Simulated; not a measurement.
# Ta3H: one candidate structure, part 3 of 4

Where does Ta3H go from the start given, Li3N type (P6/mmm, No. 191)?

DFT PBE, scalar-relativistic, plane waves, PAW.

### 5 Relaxing cell and atoms (candidate A)


input.yaml reads:

```yaml
crystal:
  lattice:
    - [4.6026308606, 0.0, 0.0]
    - [-2.3013154303, 3.9859952496, 0.0]
    - [0.0, 0.0, 3.3815878745]
  atoms:
    - { symbol: Ta, position: [0.0, 0.0, 0.5] }
    - { symbol: Ta, position: [0.3333333333, 0.6666666667, 0.0] }
    - { symbol: Ta, position: [0.6666666667, 0.3333333333, 0.0] }
    - { symbol: H, position: [0.0, 0.0, 0.0] }
basis:
  ecutwfc: 420
kpoints:
  mp_grid: { grid: [12, 12, 14] }
hamiltonian:
  xc: pbe
scf:
  occupations: { method: gaussian, width: 0.1 }
output:
  forces: true
  stress: true
  eigenvalues: true
relax:
  adjacent_minimum: "off"
  f_tol: 0.01
  max_steps: 80
  cell: { stress_tol: 0.05 }
```

Run with:

```console
> dft run input.yaml --threads 1 --pin off --max-ram 2560MiB --backend cpu --events-out ev --progress --plain --runs-dir out
```

The program printed:

```text
Warning: RAYON_NUM_THREADS=1 ignored (pool sized by the plan → 1); use --threads N
Engine: dft, aarch64-unknown-linux-gnu
Pseudopotentials: kind: paw
Pseudopotential: Ta, paw, valence charge 13, recommended cutoff 420 eV (normal), Ta.paw
Pseudopotential: H, paw, valence charge 1, recommended cutoff 420 eV (normal), H.paw
Functional definition: PBE
  parameter kappa = 0.804
  parameter beta = 0.06672455060314922
  exchange = pbe_x(kappa = kappa, mu = beta*pi^2/3)
  correlation = pbe_c(beta = beta)
Crystal: 4 atoms, lattice volume = 62.039 Å³
Basis set: ecut = 420 eV, 1229 PW (Γ), exchange–correlation on 64×64×48 points (8 copies of the dense FFT grid, shifted against one another)
Bands: 24, of which v1, the nominal top of the filled ones, is band 20 counted from 1 (19 counted from 0)
Symmetry: 24 space group operations
Space group: P6/mmm (ITA 191), of the structure as read, at distance tolerance 4.0e-5 Å
k-points: 152 of 2016
Non-local potential: Ta, projectors of the file, l = 0: 3, l = 1: 2, l = 2: 2, l = 3: 1
Non-local potential: H, projectors of the file, l = 0: 2, l = 1: 1
PAW form: soft (Blöchl's): semilocal exchange-correlation on the pseudo side does not see the compensation charge
PAW one-centre angular grid: Ta, 590 points (default); XC on 64 Gauss nodes
PAW one-centre angular grid: H, 110 points (default); XC on 64 Gauss nodes
Initial density: superposition of atomic densities (neutral atoms: chi_scale 0, normalization atom), corrected by the library's trained network
Initial wavefunctions: pseudopotential atomic-orbital guess
Functional: x = pbe(κ = 0.804, μ = 0.2195149727645171), c = pbe(β = 0.06672455060314922)
SCF iter   1: F=—  HF=-29809.504525 eV  |F-HF|=—  |Δ(HF+E_count)|=         —  Δρ=1.49e-2  dr2=2.86e-1  ethr=1.77e-3  ⟨swp⟩=5.4  Hψ=33846  notcnv=0  defer=2
automatic band count: the SCF goes on with 28 bands, as 24 were too few: the levels above may hold too much charge
preconditioner: auto → Kerker (q_TF=auto, 2.536 Å⁻¹)  [metal: Δε(μ)=0.008 eV  Ē_g=5.341 eV  σ=0.100 eV  W_gap=0.04  n_scr=20 (ndim 8)  ℏωp=18.9 eV  f_vac=0.000  D(μ)=5.92/eV (n_scr^D=70)]
SCF iter   2: F=—  HF=-29809.456205 eV  |F-HF|=—  |Δ(HF+E_count)|=   4.83e-2  Δρ=9.06e-3  dr2=1.22e-1  ethr=7.14e-4  ⟨swp⟩=1.0  Hψ=5472  notcnv=0  defer=2
SCF iter   3: F=—  HF=-29809.423222 eV  |F-HF|=—  |Δ(HF+E_count)|=   3.30e-2  Δρ=1.46e-3  dr2=1.17e-3  ethr=3.06e-4  ⟨swp⟩=2.0  Hψ=5777  notcnv=0  defer=2
SCF iter   4: F=—  HF=-29809.423027 eV  |F-HF|=—  |Δ(HF+E_count)|=   1.95e-4  Δρ=3.13e-4  dr2=5.64e-5  ethr=2.92e-6  ⟨swp⟩=2.4  Hψ=6790  notcnv=0  defer=194
SCF iter   5: F=—  HF=-29809.423070 eV  |F-HF|=—  |Δ(HF+E_count)|=   4.30e-5  Δρ=5.34e-5  dr2=1.79e-6  ethr=1.41e-7  ⟨swp⟩=2.1  Hψ=5087  notcnv=0  defer=246
SCF iter   6: F=-29809.423070 eV  HF=-29809.423070 eV  |F-HF|=4.81e-9  |Δ(HF+E_count)|=   3.13e-9  Δρ=1.20e-5  dr2=6.75e-8  ethr=2.50e-10  ⟨swp⟩=9.5  Hψ=18804  notcnv=0
SCF 1 converged in 6 iterations: F = -29809.423070 eV  dr2 = 6.75e-8
relax step   1: F+E_penalty+E_count = -29809.42307002 eV  Δ(F+E_penalty+E_count) = +0.000e0 eV  max|allowed force component| = 3.701e-17 eV/Å  Δτ_max = 0.0000 Å  P = -0.311 GPa  Ω = 62.039 Å³  (6 SCF iters, dr2 threshold 1.00e-7 eV, accepted)
Crystal: 4 atoms, lattice volume = 61.727 Å³
Bands: 28, of which v1, the nominal top of the filled ones, is band 20 counted from 1 (19 counted from 0)
Initial density: handed on by an earlier stage of this run
Initial wavefunctions: those handed on with the density
iter 1 solved again at ethr=3.41e-6 eV; its pass at ethr=3.10e-3 eV (dr2=1.36e-3 eV) is discarded
SCF iter   1: F=—  HF=-29809.423719 eV  |F-HF|=—  |Δ(HF+E_count)|=         —  Δρ=1.07e-3  dr2=1.37e-3  ethr=3.41e-6  ⟨swp⟩=2.0  Hψ=19502  notcnv=0
preconditioner: auto → Kerker (q_TF=auto, 2.538 Å⁻¹)  [metal: Δε(μ)=0.002 eV  Ē_g=5.329 eV  σ=0.100 eV  W_gap=0.01  n_scr=20 (ndim 8)  ℏωp=18.9 eV  f_vac=0.000  D(μ)=6.17/eV (n_scr^D=82)]
SCF iter   2: F=—  HF=-29809.423573 eV  |F-HF|=—  |Δ(HF+E_count)|=   1.46e-4  Δρ=5.69e-4  dr2=3.99e-4  ethr=3.41e-6  ⟨swp⟩=1.1  Hψ=4270  notcnv=0
SCF iter   3: F=—  HF=-29809.423543 eV  |F-HF|=—  |Δ(HF+E_count)|=   3.02e-5  Δρ=8.74e-5  dr2=8.76e-6  ethr=9.97e-7  ⟨swp⟩=1.7  Hψ=4514  notcnv=0
iter 4 did not close the SCF: its close was put off for the readings that it lacked (scf_convergence_deferred on its scf_iter line)
SCF iter   4: F=-29809.423540 eV  HF=-29809.423540 eV  |F-HF|=3.91e-8  |Δ(HF+E_count)|=   2.84e-6  Δρ=2.25e-5  dr2=1.74e-7  ethr=2.19e-8  ⟨swp⟩=2.0  Hψ=5115  notcnv=0
iter 5 did not close the SCF: its close was put off for the readings that it lacked (scf_convergence_deferred on its scf_iter line)
SCF iter   5: F=-29809.423540 eV  HF=-29809.423540 eV  |F-HF|=2.19e-9  |Δ(HF+E_count)|=   1.88e-8  Δρ=6.05e-6  dr2=1.51e-8  ethr=4.35e-10  ⟨swp⟩=2.4  Hψ=6414  notcnv=0
SCF iter   6: F=-29809.423540 eV  HF=-29809.423540 eV  |F-HF|=1.60e-10  |Δ(HF+E_count)|=  7.75e-10  Δρ=8.40e-7  dr2=3.89e-10  ethr=3.78e-11  ⟨swp⟩=1.7  Hψ=11286  notcnv=0
the search or the solves at the SCF's close seem to have found levels that the self-consistency loop had missed (the run counts 1). By its estimate they hold under 1e-12 electrons; where the run keeps them, the occupations were computed again with them
SCF 2 converged in 6 iterations: F = -29809.423540 eV  dr2 = 3.89e-10
relax step   2: F+E_penalty+E_count = -29809.42354020 eV  Δ(F+E_penalty+E_count) = -4.702e-4 eV  max|allowed force component| = 1.295e-16 eV/Å  Δτ_max = 0.0000 Å  P = +0.494 GPa  Ω = 61.727 Å³  energy of the carried Pulay correction = +1.569e-4 eV  (6 SCF iters, dr2 threshold 4.00e-7 eV, accepted)
Crystal: 4 atoms, lattice volume = 61.870 Å³
Basis set: ecut = 420 eV, 1253 PW (Γ), exchange–correlation on 64×64×48 points (8 copies of the dense FFT grid, shifted against one another)
iter 1 solved again at ethr=3.03e-8 eV; its pass at ethr=3.10e-3 eV (dr2=1.21e-5 eV) is discarded
SCF iter   1: F=—  HF=-29809.423723 eV  |F-HF|=—  |Δ(HF+E_count)|=         —  Δρ=1.17e-4  dr2=1.06e-5  ethr=3.03e-8  ⟨swp⟩=3.4  Hψ=21590  notcnv=0
preconditioner: auto → Kerker (q_TF=auto, 2.537 Å⁻¹)  [metal: Δε(μ)=0.004 eV  Ē_g=5.314 eV  σ=0.100 eV  W_gap=0.02  n_scr=20 (ndim 8)  ℏωp=18.9 eV  f_vac=0.000  D(μ)=6.19/eV (n_scr^D=82)]
SCF iter   2: F=—  HF=-29809.423767 eV  |F-HF|=—  |Δ(HF+E_count)|=   4.47e-5  Δρ=6.52e-5  dr2=3.50e-6  ethr=2.64e-8  ⟨swp⟩=1.8  Hψ=4385  notcnv=0
iter 3 did not close the SCF: its close was put off for the readings that it lacked (scf_convergence_deferred on its scf_iter line)
SCF iter   3: F=-29809.423767 eV  HF=-29809.423767 eV  |F-HF|=6.80e-8  |Δ(HF+E_count)|=   8.37e-7  Δρ=1.06e-5  dr2=1.18e-7  ethr=8.75e-9  ⟨swp⟩=2.0  Hψ=5333  notcnv=0
iter 4 did not close the SCF: its close was put off for the readings that it lacked (scf_convergence_deferred on its scf_iter line)
SCF iter   4: F=-29809.423767 eV  HF=-29809.423767 eV  |F-HF|=1.03e-9  |Δ(HF+E_count)|=   3.12e-8  Δρ=3.00e-6  dr2=3.75e-9  ethr=2.95e-10  ⟨swp⟩=2.0  Hψ=5421  notcnv=0
iter 5 did not close the SCF: its close was put off for the readings that it lacked (scf_convergence_deferred on its scf_iter line)
SCF iter   5: F=-29809.423767 eV  HF=-29809.423767 eV  |F-HF|=6.55e-11  |Δ(HF+E_count)|=  1.20e-10  Δρ=6.34e-7  dr2=1.84e-10  ethr=9.38e-12  ⟨swp⟩=1.3  Hψ=4325  notcnv=0
SCF iter   6: F=-29809.423767 eV  HF=-29809.423767 eV  |F-HF|=3.64e-12  |Δ(HF+E_count)|=  1.46e-11  Δρ=9.33e-8  dr2=3.74e-12  ethr=1.00e-12  ⟨swp⟩=1.0  Hψ=9193  notcnv=0
SCF 3 converged in 6 iterations: F = -29809.423767 eV  dr2 = 3.74e-12
relax step   3: F+E_penalty+E_count = -29809.42376661 eV  Δ(F+E_penalty+E_count) = -2.264e-4 eV  max|allowed force component| = 7.401e-17 eV/Å  Δτ_max = 0.0000 Å  P = +0.129 GPa  Ω = 61.870 Å³  energy of the carried Pulay correction = +7.724e-5 eV  (6 SCF iters, dr2 threshold 4.00e-7 eV, accepted)
Crystal: 4 atoms, lattice volume = 61.923 Å³
iter 1 solved again at ethr=9.38e-7 eV; its pass at ethr=3.10e-3 eV (dr2=3.75e-4 eV) is discarded
SCF iter   1: F=—  HF=-29809.423844 eV  |F-HF|=—  |Δ(HF+E_count)|=         —  Δρ=5.50e-4  dr2=3.88e-4  ethr=9.38e-7  ⟨swp⟩=2.0  Hψ=18931  notcnv=0
preconditioner: auto → Kerker (q_TF=auto, 2.537 Å⁻¹)  [metal: Δε(μ)=0.003 eV  Ē_g=5.310 eV  σ=0.100 eV  W_gap=0.02  n_scr=20 (ndim 8)  ℏωp=18.9 eV  f_vac=0.000  D(μ)=6.10/eV (n_scr^D=82)]
SCF iter   2: F=—  HF=-29809.423804 eV  |F-HF|=—  |Δ(HF+E_count)|=   3.97e-5  Δρ=2.90e-4  dr2=1.05e-4  ethr=9.38e-7  ⟨swp⟩=1.0  Hψ=4256  notcnv=0
SCF iter   3: F=—  HF=-29809.423833 eV  |F-HF|=—  |Δ(HF+E_count)|=   2.89e-5  Δρ=4.79e-5  dr2=2.08e-6  ethr=2.63e-7  ⟨swp⟩=1.2  Hψ=4303  notcnv=0
iter 4 did not close the SCF: its close was put off for the readings that it lacked (scf_convergence_deferred on its scf_iter line)
SCF iter   4: F=-29809.423832 eV  HF=-29809.423832 eV  |F-HF|=1.46e-9  |Δ(HF+E_count)|=   6.87e-7  Δρ=9.80e-6  dr2=3.40e-8  ethr=5.21e-9  ⟨swp⟩=2.0  Hψ=5023  notcnv=0
iter 5 did not close the SCF: its close was put off for the readings that it lacked (scf_convergence_deferred on its scf_iter line)
SCF iter   5: F=-29809.423832 eV  HF=-29809.423832 eV  |F-HF|=4.22e-10  |Δ(HF+E_count)|=   1.20e-9  Δρ=2.23e-6  dr2=2.45e-9  ethr=8.51e-11  ⟨swp⟩=1.9  Hψ=4818  notcnv=0
SCF iter   6: F=-29809.423832 eV  HF=-29809.423832 eV  |F-HF|=2.55e-11  |Δ(HF+E_count)|=  2.55e-11  Δρ=2.87e-7  dr2=4.69e-11  ethr=6.12e-12  ⟨swp⟩=1.9  Hψ=11953  notcnv=0
SCF 4 converged in 6 iterations: F = -29809.423832 eV  dr2 = 4.69e-11
relax step   4: F+E_penalty+E_count = -29809.42383218 eV  Δ(F+E_penalty+E_count) = -6.557e-5 eV  max|allowed force component| = 1.110e-16 eV/Å  Δτ_max = 0.0000 Å  P = -0.000 GPa  Ω = 61.923 Å³  energy of the carried Pulay correction = +3.873e-5 eV  (6 SCF iters, dr2 threshold 1.18e-7 eV, accepted)
Initial wavefunctions: pseudopotential atomic-orbital guess (no wavefunctions were taken with the density)
iter 1 solved again at ethr=3.77e-8 eV; its pass at ethr=3.10e-3 eV (dr2=1.51e-5 eV) is discarded
SCF iter   1: F=—  HF=-29809.423759 eV  |F-HF|=—  |Δ(HF+E_count)|=         —  Δρ=2.89e-5  dr2=1.94e-8  ethr=3.77e-8  ⟨swp⟩=3.7  Hψ=28235  notcnv=0
preconditioner: auto → Kerker (q_TF=auto, 2.537 Å⁻¹)  [metal: Δε(μ)=0.003 eV  Ē_g=5.309 eV  σ=0.100 eV  W_gap=0.02  n_scr=20 (ndim 8)  ℏωp=18.9 eV  f_vac=0.000  D(μ)=6.11/eV (n_scr^D=82)]
SCF iter   2: F=—  HF=-29809.423804 eV  |F-HF|=—  |Δ(HF+E_count)|=   4.52e-5  Δρ=1.49e-5  dr2=4.90e-9  ethr=4.85e-11  ⟨swp⟩=2.9  Hψ=8104  notcnv=0
SCF iter   3: F=—  HF=-29809.423804 eV  |F-HF|=—  |Δ(HF+E_count)|=   2.43e-7  Δρ=4.68e-6  dr2=5.09e-10  ethr=1.23e-11  ⟨swp⟩=2.0  Hψ=4450  notcnv=0
iter 4 did not close the SCF: its close was put off for the readings that it lacked (scf_convergence_deferred on its scf_iter line)
SCF iter   4: F=-29809.423804 eV  HF=-29809.423804 eV  |F-HF|=1.82e-11  |Δ(HF+E_count)|=   2.57e-8  Δρ=8.85e-8  dr2=1.53e-12  ethr=1.27e-12  ⟨swp⟩=2.2  Hψ=5530  notcnv=0
iter 5 did not close the SCF: its close was put off for the readings that it lacked (scf_convergence_deferred on its scf_iter line)
SCF iter   5: F=-29809.423804 eV  HF=-29809.423804 eV  |F-HF|=3.64e-12  |Δ(HF+E_count)|=  3.64e-12  Δρ=1.29e-8  dr2=6.64e-14  ethr=1.00e-12  ⟨swp⟩=1.0  Hψ=4256  notcnv=0
iter 6 did not close the SCF: its close was put off for the readings that it lacked (scf_convergence_deferred on its scf_iter line)
SCF iter   6: F=-29809.423804 eV  HF=-29809.423804 eV  |F-HF|=2.18e-11  |Δ(HF+E_count)|=  1.09e-11  Δρ=3.83e-9  dr2=7.76e-15  ethr=1.00e-12  ⟨swp⟩=1.0  Hψ=4256  notcnv=0
iter 7 did not close the SCF: its close was put off for the readings that it lacked (scf_convergence_deferred on its scf_iter line)
SCF iter   7: F=-29809.423804 eV  HF=-29809.423804 eV  |F-HF|=3.64e-12  |Δ(HF+E_count)|=  1.09e-11  Δρ=1.61e-9  dr2=4.53e-16  ethr=1.00e-12  ⟨swp⟩=1.0  Hψ=4256  notcnv=0
SCF iter   8: F=-29809.423804 eV  HF=-29809.423804 eV  |F-HF|=1.82e-11  |Δ(HF+E_count)|=  7.28e-12  Δρ=1.01e-9  dr2=3.10e-16  ethr=1.00e-12  ⟨swp⟩=1.7  Hψ=9464  notcnv=0
SCF 5 converged in 8 iterations: F = -29809.423804 eV  dr2 = 3.10e-16
relax step   5: F+E_penalty+E_count = -29809.42380434 eV  Δ(F+E_penalty+E_count) = +2.785e-5 eV  max|allowed force component| = 1.850e-16 eV/Å  Δτ_max = 0.0000 Å  P = -0.001 GPa  Ω = 61.923 Å³  stress off target by 1.96e-3 GPa  SCF on the basis re-selected at this cell (its energy is not comparable with the rows above)  (8 SCF iters)
basis re-selected at this cell: Δ(F+E_penalty+E_count) = +2.785e-5 eV, ΔP = -0.001 GPa vs the last step (what re-selecting the basis moved, of the pressure what is left beyond the Pulay correction that the steps carried, after the strain that the cell walked since its last selection, with what the two solves' SCF thresholds leave and, on support functions, any second-order correction that the steps lacked; it is no measure of the basis error at this ecutwfc). This SCF's stress stands 1.96e-3 GPa from its target on what of the cell is left free (relax.cell.stress_tol is 5.00e-2 GPa) and its largest allowed force component is 1.85e-16 eV/Å (relax.f_tol is 1.00e-2 eV/Å): within both
SCF converged after 8 iterations
Free energy (F): -29809.423804 eV
Harris-Foulkes:  -29809.423804 eV  (|F-HF|=1.82e-11)
Internal energy: -29809.393269 eV  (E = F + TS)
E sigma→0 (E₀):  -29809.408537 eV
Entropy (-TS):   -0.030536 eV (-7.634 meV/atom)
Fermi energy:    16.752413 eV
--- Per-component energies (eV) ---
  E_band       = -399.352934
  E_kinetic    = 1111.325196
  E_local      = -1925.524123  (includes V_loc(G=0)·N_el)
  E_nonlocal   = 46.879913
  E_hartree    = 664.608669
  E_xc         = -662.841196
  E_vxc        = -621.795403  (∫ρ·V_xc dr)
  E_paw        = -25190.457782  (= ΣΔE_a)
  E_vpaw       = -339.454968  (= ΣTr[D̂ρ^β])
  E_aug_tail   = -0.000887  (compensation charges beyond the density's cutoff)
  E_ewald      = -3853.383059
  E_smearing   = -0.030536  (= −TS)
  E_closure    = 0.000000  (closes the sum)
  Σ components = -29809.423804   (vs F -29809.423804, Δ=0.00e0)
--- Forces (eV/Å), atoms counted from 1 ---
  atom   1  Ta     0.00000000     0.00000000     0.00000000
  atom   2  Ta    -0.00000000    -0.00000000    -0.00000000
  atom   3  Ta     0.00000000     0.00000000     0.00000000
  atom   4  H      0.00000000     0.00000000     0.00000000
  max |Σ_I F_I| component: 3.70e-17 eV/Å
--- Stress (GPa, compression-positive) ---
       -0.000364      -0.000000       0.000000
       -0.000000      -0.000364      -0.000000
        0.000000      -0.000000      -0.001961
  P = ⅓ Tr σ = -0.0009 GPa (-0.009 kbar)
--- Band table (eV; the first three rows and the last of 152) ---
  k-point 0: bands = ["-51.1424", "-50.9881", "-50.8151", "-17.9438", "-17.9438", "-17.7595", "-17.6961", "-17.6961", "-17.4414", "-17.2859", "-16.9097", "-16.9097", "6.9648", "10.9367", "15.3995", "15.3995", "15.6488", "15.6488", "15.8998", "16.4034", "17.2066", "17.2066", "17.2487", "17.2487", "18.0218", "18.0218", "22.1744", "22.1744"]
  k-point 1: bands = ["-51.1417", "-50.9881", "-50.8148", "-17.9428", "-17.9428", "-17.7697", "-17.6927", "-17.6927", "-17.4556", "-17.2931", "-16.9118", "-16.9118", "7.0891", "11.0507", "15.2493", "15.2493", "15.4305", "15.4305", "15.9341", "16.5478", "17.3087", "17.3087", "17.3230", "17.3230", "18.2215", "18.2215", "22.1133", "22.1133"]
  k-point 2: bands = ["-51.1396", "-50.9882", "-50.8141", "-17.9400", "-17.9400", "-17.7982", "-17.6830", "-17.6830", "-17.4947", "-17.3132", "-16.9180", "-16.9180", "7.4508", "11.3833", "14.9071", "14.9071", "14.9716", "14.9716", "16.0249", "16.9767", "17.3839", "17.3839", "17.5622", "17.5622", "18.7262", "18.7262", "21.9762", "21.9762"]
  k-point 151: bands = ["-51.1271", "-50.8999", "-50.8999", "-18.2551", "-17.7654", "-17.7654", "-17.7581", "-17.4486", "-17.4486", "-17.4275", "-17.4275", "-16.8157", "11.6545", "12.5813", "13.6701", "13.6701", "14.8682", "14.8682", "16.2388", "16.2388", "16.3161", "16.9724", "16.9724", "19.4794", "20.0715", "21.0932", "21.0932", "22.0851"]
--- Relaxed structure (4 steps of the walk, 4 accepted, 1 SCFs on fresh bases) ---
  F+E_penalty+E_count = -29809.42380434 eV   max|allowed force component| = 1.850e-16 eV/Å   (the final SCF, on the basis selected at the relaxed cell)
  cell:  # Å, volume = 61.9234 Å³
    - [4.609813981516053, -3.731993229559802e-34, 6.717587813207644e-34]
    - [-2.3049069907580266, 3.9922160147135908, -2.514294298195551e-19]
    - [4.935462821767098e-34, -2.1330449685405764e-19, 3.364782724371977]
  atoms:
    - { symbol: Ta, position: [-2.1064858766735392e-35, 6.319457630020618e-35, 0.5] }
    - { symbol: Ta, position: [0.33333333333333337, 0.6666666666666669, -1.8055593228630336e-35] }
    - { symbol: Ta, position: [0.6666666666666667, 0.33333333333333337, 2.1064858766735392e-35] }
    - { symbol: H, position: [-1.0620214969539968e-34, -4.328435268549187e-35, -5.795634610449096e-70] }
```

It took 65 s on 1 thread of Arm Neoverse V1, shared host; peak memory 0.47 GiB.

Relaxation path:

| step | E - E(step 1) (eV/cell) | largest force component (eV/Å) | pressure (GPa) | volume (Å³) |
| --- | --- | --- | --- | --- |
| 1 | 0.0000 | 0.0000 | -0.31 | 62.04 |
| 2 | -0.0005 | 0.0000 | 0.49 | 61.73 |
| 3 | -0.0007 | 0.0000 | 0.13 | 61.87 |
| 4 | -0.0008 | 0.0000 | 0.00 | 61.92 |
| 5 | -0.0007 | 0.0000 | 0.00 | 61.92 |

Step 1 is the start. Step 5 repeats the geometry before it on a plane-wave basis chosen anew for that cell, so its energy need not be comparable with the rows above.

|  | before | after | change |
| --- | --- | --- | --- |
| a (Å) | 4.603 | 4.610 | +0.2 % |
| b (Å) | 4.603 | 4.610 | +0.2 % |
| c (Å) | 3.382 | 3.365 | -0.5 % |
| volume (Å³/atom) | 15.51 | 15.48 | -0.2 % |
| shortest distance (Å) | 1.691 | 1.682 | -0.5 % |
| space group (0.01 Å) | P6/mmm | P6/mmm | same |

Forces and stress were held to the start's 24 operations: a distortion of lower symmetry was not tested.

### 6 Reference for the rattle test (candidate A)

input.yaml reads:

```yaml
crystal:
  lattice:
    - [0.0, 0.0, 3.3647827244]
    - [4.6098139815, 0.0, 0.0]
    - [0.0, 7.9844320294, 0.0]
  atoms:
    - { symbol: Ta, position: [0.5, 1.0, 0.0] }
    - { symbol: Ta, position: [0.5, 0.5, 0.5] }
    - { symbol: Ta, position: [1.0, 1.0, 0.3333333333] }
    - { symbol: Ta, position: [1.0, 0.5, 0.8333333333] }
    - { symbol: Ta, position: [0.0, 0.5, 0.1666666667] }
    - { symbol: Ta, position: [0.0, 1.0, 0.6666666667] }
    - { symbol: H, position: [1.0, 0.5, 0.5] }
    - { symbol: H, position: [0.0, 0.0, 0.0] }
basis:
  ecutwfc: 420
kpoints:
  mp_grid: { grid: [8, 6, 4] }
hamiltonian:
  xc: pbe
scf:
  occupations: { method: gaussian, width: 0.1 }
output:
  forces: true
  stress: true
  eigenvalues: true
```

Run with:

```console
> dft run input.yaml --threads 1 --pin off --max-ram 2560MiB --backend cpu --events-out ev --progress --plain --runs-dir out
```

The program printed, cut to the lines that bear on the results:

```text
[...]
SCF converged after 7 iterations
Free energy (F): -59618.861362 eV
[...]
E sigma→0 (E₀):  -59618.831393 eV
Entropy (-TS):   -0.059939 eV (-7.492 meV/atom)
Fermi energy:    16.738683 eV
[...]
--- Forces (eV/Å), atoms counted from 1 ---
  atom   1  Ta     0.00000000     0.00000000     0.00000000
  atom   2  Ta     0.00000000     0.00000000    -0.00000000
  atom   3  Ta     0.00000000    -0.04207850    -0.00000000
[...]
  atom   5  Ta    -0.00000000     0.04207850     0.00000000
  atom   6  Ta    -0.00000000     0.04207850     0.00000000
  atom   7  H      0.00000000     0.00000000     0.00000000
  atom   8  H      0.00000000     0.00000000    -0.00000000
[...]
--- Stress (GPa, compression-positive) ---
        0.180779       0.000000      -0.000000
        0.000000      -0.494332      -0.000000
       -0.000000      -0.000000       0.447907
  P = ⅓ Tr σ = 0.0448 GPa (0.448 kbar)
--- Band table (eV; the first three rows and the last of 60) ---
[...]
```

Wall time 22 s (1 thread of Arm Neoverse V1, shared host); peak memory 0.51 GiB.

The cell is 2 times the relaxed one, so that distortions of longer period can show.

(Part 3 of 4 ends here.)
